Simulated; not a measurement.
## C2H2BrF, SMILES C=C(F)Br: energies of removing a hydrogen

Run with an electronic-structure code through its Python package.

`bde_c2h2brf.py`
```python
"""X-H bond energies of C2H2BrF without relaxation."""

import logging
import sys

import dft as az

logging.basicConfig(stream=sys.stdout, format="%(name)s: %(message)s")
log = logging.getLogger("dft_job")
log.setLevel(logging.INFO)


def energy(molecule, charge=0, unpaired=0):
    calc = (
        molecule.calculation()
        .basis(gaussian="6-31G*")
        .functional("PBE", dispersion="d3bj")
    )
    if charge:
        calc = calc.charge(charge)
    if unpaired:
        calc = calc.spin("collinear", total=unpaired)
    return calc.run(threads=1).report["free_energy_ev"]

def without(molecule, index):
    rest = az.Crystal.molecule()
    for i, site in enumerate(molecule.cartesian_sites):
        if i != index:
            rest = rest.atom(site.symbol, site.position_ang)
    return rest


def main() -> None:
    geometry_ang = [
        ("C", (0.6366, 0.1021, 0.4547)),
        ("C", (-0.5127, -0.0521, -0.2922)),
        ("F", (-1.626, 0.717, -0.0522)),
        ("Br", (-0.5401, -1.3109, -1.6451)),
        ("H", (0.5941, 0.8973, 1.2004)),
        ("H", (1.4902, -0.4174, 0.2883)),
    ]
    geometry = az.Crystal.molecule()
    for symbol, xyz in geometry_ang:
        geometry = geometry.atom(symbol, xyz)

    whole = energy(geometry, 0)
    hydrogen = energy(az.Crystal.molecule().atom("H", (0, 0, 0)), 0, 1)
    log.info(f"E(molecule) = {whole:.5f} eV, E(H) = {hydrogen:.5f} eV")
    for index in [5]:
        radical = energy(without(geometry, index), 0, 1)
        log.info(f"H{index}: homolysis {23.060548 * (radical + hydrogen - whole):.1f} kcal/mol")
        anion = energy(without(geometry, index), -1)
        log.info(f"H{index}: loss of a proton {23.060548 * (anion - whole):.1f} kcal/mol")


if __name__ == "__main__":
    main()
```

```console
$ python bde_c2h2brf.py
dft_job: E(molecule) = -74844.58795 eV, E(H) = -13.53580 eV
dft_job: H5: homolysis 121.5 kcal/mol
dft_job: H5: loss of a proton 408.5 kcal/mol
```

What to keep in mind:
- These settings explore the input space; basis and method may be short of convergence.
- The geometry is a force-field or estimated start, not a minimum of this method, and the basis set is short of its limit. All parts are taken at fixed geometry, without zero-point energy.
- The spin-orbit lowering of heavy atoms is left out.
- Anions want diffuse functions, which this basis lacks.
- Wall time of the script: 6.4 s on 1 thread of Arm Neoverse V2, with other jobs on the host, peak memory 0.22 GiB.
